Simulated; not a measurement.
# Zr12H6C2O25: the cost of one run

Program: an electronic-structure code. Level of theory: DFT PBE, scalar-relativistic, plane waves, PAW. These are calculated values, not measurements.

## 1. The starting structure

The structure is triclinic, space group P1 (No. 1). The conventional cell has a = 6.817 Å, b = 7.376 Å, c = 23.593 Å, α = 90.00°, β = 90.00°, γ = 116.25°. Around O (site symmetry 1) lie 2 Zr at 2.08 to 2.17 Å. O (site symmetry 1) has 3 Zr at 2.17 to 2.27 Å as nearest neighbours. Around O (site symmetry 1) lie 3 Zr at 2.17 to 2.30 Å. Around Zr (site symmetry 1) lie 6 O at 2.06 to 2.30 Å. O (site symmetry 1) is surrounded by 3 Zr at 2.06 to 2.17 Å. Zr (site symmetry 1) is surrounded by 6 O at 2.06 to 2.27 Å. Zr (site symmetry 1) has 6 O at 2.08 to 2.30 Å as nearest neighbours. Only part of the 45 independent sites is listed.

As a file:

```cif
data_structure
_symmetry_space_group_name_H-M 'P1'
_symmetry_Int_Tables_number 1
_cell_length_a 6.8171
_cell_length_b 7.3762
_cell_length_c 23.5934
_cell_angle_alpha 90.000
_cell_angle_beta 90.000
_cell_angle_gamma 116.249
_cell_volume 1064.03
loop_
_atom_site_label
_atom_site_type_symbol
_atom_site_symmetry_multiplicity
_atom_site_Wyckoff_symbol
_atom_site_fract_x
_atom_site_fract_y
_atom_site_fract_z
_atom_site_occupancy
O1 O 1 a 0.83369 0.09888 0.97416 1
O2 O 1 a 0.19549 0.98427 0.95778 1
O3 O 1 a 0.75925 0.46600 0.95113 1
Zr1 Zr 1 a 0.55750 0.12481 0.93633 1
O4 O 1 a 0.43802 0.81689 0.92710 1
Zr2 Zr 1 a 0.08382 0.67982 0.92446 1
Zr3 Zr 1 a 0.51709 0.57590 0.91852 1
O5 O 1 a 0.16289 0.43883 0.91587 1
Zr4 Zr 1 a 0.04341 0.13091 0.90664 1
O6 O 1 a 0.84166 0.78972 0.89185 1
O7 O 1 a 0.40542 0.27145 0.88519 1
O8 O 1 a 0.76722 0.15684 0.86881 1
O9 O 1 a 0.13414 0.72674 0.83863 1
O10 O 1 a 0.49594 0.61213 0.82225 1
O11 O 1 a 0.05971 0.09386 0.81559 1
Zr5 Zr 1 a 0.85796 0.75267 0.80079 1
O12 O 1 a 0.73847 0.44475 0.79156 1
Zr6 Zr 1 a 0.38428 0.30768 0.78892 1
Zr7 Zr 1 a 0.81754 0.20377 0.78298 1
O13 O 1 a 0.46335 0.06669 0.78034 1
Zr8 Zr 1 a 0.34386 0.75877 0.77111 1
O14 O 1 a 0.14211 0.41758 0.75631 1
O15 O 1 a 0.70588 0.89931 0.74965 1
O16 O 1 a 0.06767 0.78470 0.73327 1
O17 O 1 a 0.43460 0.35460 0.70309 1
O18 O 1 a 0.79639 0.23999 0.68671 1
O19 O 1 a 0.36016 0.72172 0.68005 1
Zr9 Zr 1 a 0.15841 0.38053 0.66525 1
O20 O 1 a 0.03893 0.07261 0.65603 1
Zr10 Zr 1 a 0.68473 0.93554 0.65338 1
Zr11 Zr 1 a 0.11800 0.83163 0.64744 1
O21 O 1 a 0.76380 0.69455 0.64480 1
Zr12 Zr 1 a 0.64431 0.38663 0.63557 1
O22 O 1 a 0.44256 0.04544 0.62077 1
O23 O 1 a 0.00633 0.52717 0.61411 1
O24 O 1 a 0.36813 0.41256 0.59773 1
O25 O 1 a 0.91200 0.91200 0.59091 1
C1 C 1 a 0.92266 0.94049 0.53126 1
C2 C 1 a 0.69989 0.90832 0.50938 1
H1 H 1 a 0.04145 0.09786 0.52298 1
H2 H 1 a 0.96401 0.82521 0.51252 1
H3 H 1 a 0.57410 0.76764 0.52649 1
H4 H 1 a 0.66746 0.03400 0.52270 1
H5 H 1 a 0.69812 0.90024 0.46324 1
H6 H 1 a 0.35150 0.42956 0.55710 1
```

## 2. Relaxing the atoms: Zr12H6C2O25 slab, no spin

Contents of input.yaml:

```yaml
crystal:
  lattice:
    - [6.817093, 0.0, 0.0]
    - [3.262227, 6.615556, 0.0]
    - [0.0, 0.0, 23.593389]
  atoms:
    - { symbol: O, position: [0.833689, 0.901123, 0.025836] }
    - { symbol: O, position: [0.195486, 0.015729, 0.042215] }
    - { symbol: O, position: [0.759252, 0.534003, 0.048871] }
    - { symbol: Zr, position: [0.557501, 0.875187, 0.06367] }
    - { symbol: O, position: [0.438017, 0.183109, 0.072899] }
    - { symbol: Zr, position: [0.083822, 0.320184, 0.075543] }
    - { symbol: Zr, position: [0.517086, 0.424095, 0.081482] }
    - { symbol: O, position: [0.162891, 0.56117, 0.084127] }
    - { symbol: Zr, position: [0.043407, 0.869092, 0.093356] }
    - { symbol: O, position: [0.841656, 0.210276, 0.108154] }
    - { symbol: O, position: [0.405422, 0.72855, 0.11481] }
    - { symbol: O, position: [0.767219, 0.843156, 0.13119] }
    - { symbol: O, position: [0.134143, 0.273263, 0.161373] }
    - { symbol: O, position: [0.49594, 0.387868, 0.177753] }
    - { symbol: O, position: [0.059706, 0.906143, 0.184409] }
    - { symbol: Zr, position: [0.857955, 0.247326, 0.199207] }
    - { symbol: O, position: [0.738471, 0.555248, 0.208437] }
    - { symbol: Zr, position: [0.384276, 0.692324, 0.211081] }
    - { symbol: Zr, position: [0.81754, 0.796234, 0.21702] }
    - { symbol: O, position: [0.463345, 0.93331, 0.219664] }
    - { symbol: Zr, position: [0.343861, 0.241232, 0.228894] }
    - { symbol: O, position: [0.14211, 0.582415, 0.243692] }
    - { symbol: O, position: [0.705876, 0.10069, 0.250348] }
    - { symbol: O, position: [0.067673, 0.215295, 0.266728] }
    - { symbol: O, position: [0.434597, 0.645402, 0.296911] }
    - { symbol: O, position: [0.796394, 0.760008, 0.313291] }
    - { symbol: O, position: [0.36016, 0.278282, 0.319947] }
    - { symbol: Zr, position: [0.158409, 0.619466, 0.334745] }
    - { symbol: O, position: [0.038925, 0.927388, 0.343974] }
    - { symbol: Zr, position: [0.68473, 0.064463, 0.346619] }
    - { symbol: Zr, position: [0.117995, 0.168374, 0.352558] }
    - { symbol: O, position: [0.763799, 0.305449, 0.355202] }
    - { symbol: Zr, position: [0.644315, 0.613371, 0.364432] }
    - { symbol: O, position: [0.442564, 0.954555, 0.37923] }
    - { symbol: O, position: [0.00633, 0.472829, 0.385886] }
    - { symbol: O, position: [0.368127, 0.587435, 0.402266] }
    - { symbol: O, position: [0.911998, 0.088001, 0.409092] }
    - { symbol: C, position: [0.92266, 0.059515, 0.46874] }
    - { symbol: C, position: [0.699887, 0.091677, 0.490619] }
    - { symbol: H, position: [1.041452, -0.097863, 0.47702] }
    - { symbol: H, position: [0.964014, 0.174794, 0.487478] }
    - { symbol: H, position: [0.574101, 0.232364, 0.473505] }
    - { symbol: H, position: [0.667461, -0.033996, 0.477304] }
    - { symbol: H, position: [0.69812, 0.099762, 0.536758] }
    - { symbol: H, position: [1.351502, -0.429557, 0.442904] }
scf:
  occupations: { method: fixed }
output:
  forces: true
  write_density: true
  write_potential: true
  elf: true
  volumetric_format: npy
hamiltonian:
  xc: pbe
kpoints:
  mp_grid: { grid: [2, 2, 1] }
relax:
  f_tol: 0.02
  max_steps: 100
  constraints: [{ sites: [0, 1, 2, 3, 4, 5, 6, 7, 8, 9, 10, 11] }]
```

Started as:

```
dft run input.yaml --threads 8 --pin off --max-ram 10240MiB --backend cpu --events-out ev --progress --plain --runs-dir out
```

What time and memory should one allow on 8 threads of Arm Neoverse N1, shared host?

About 9.7 min, with a peak of 4.2 GiB.
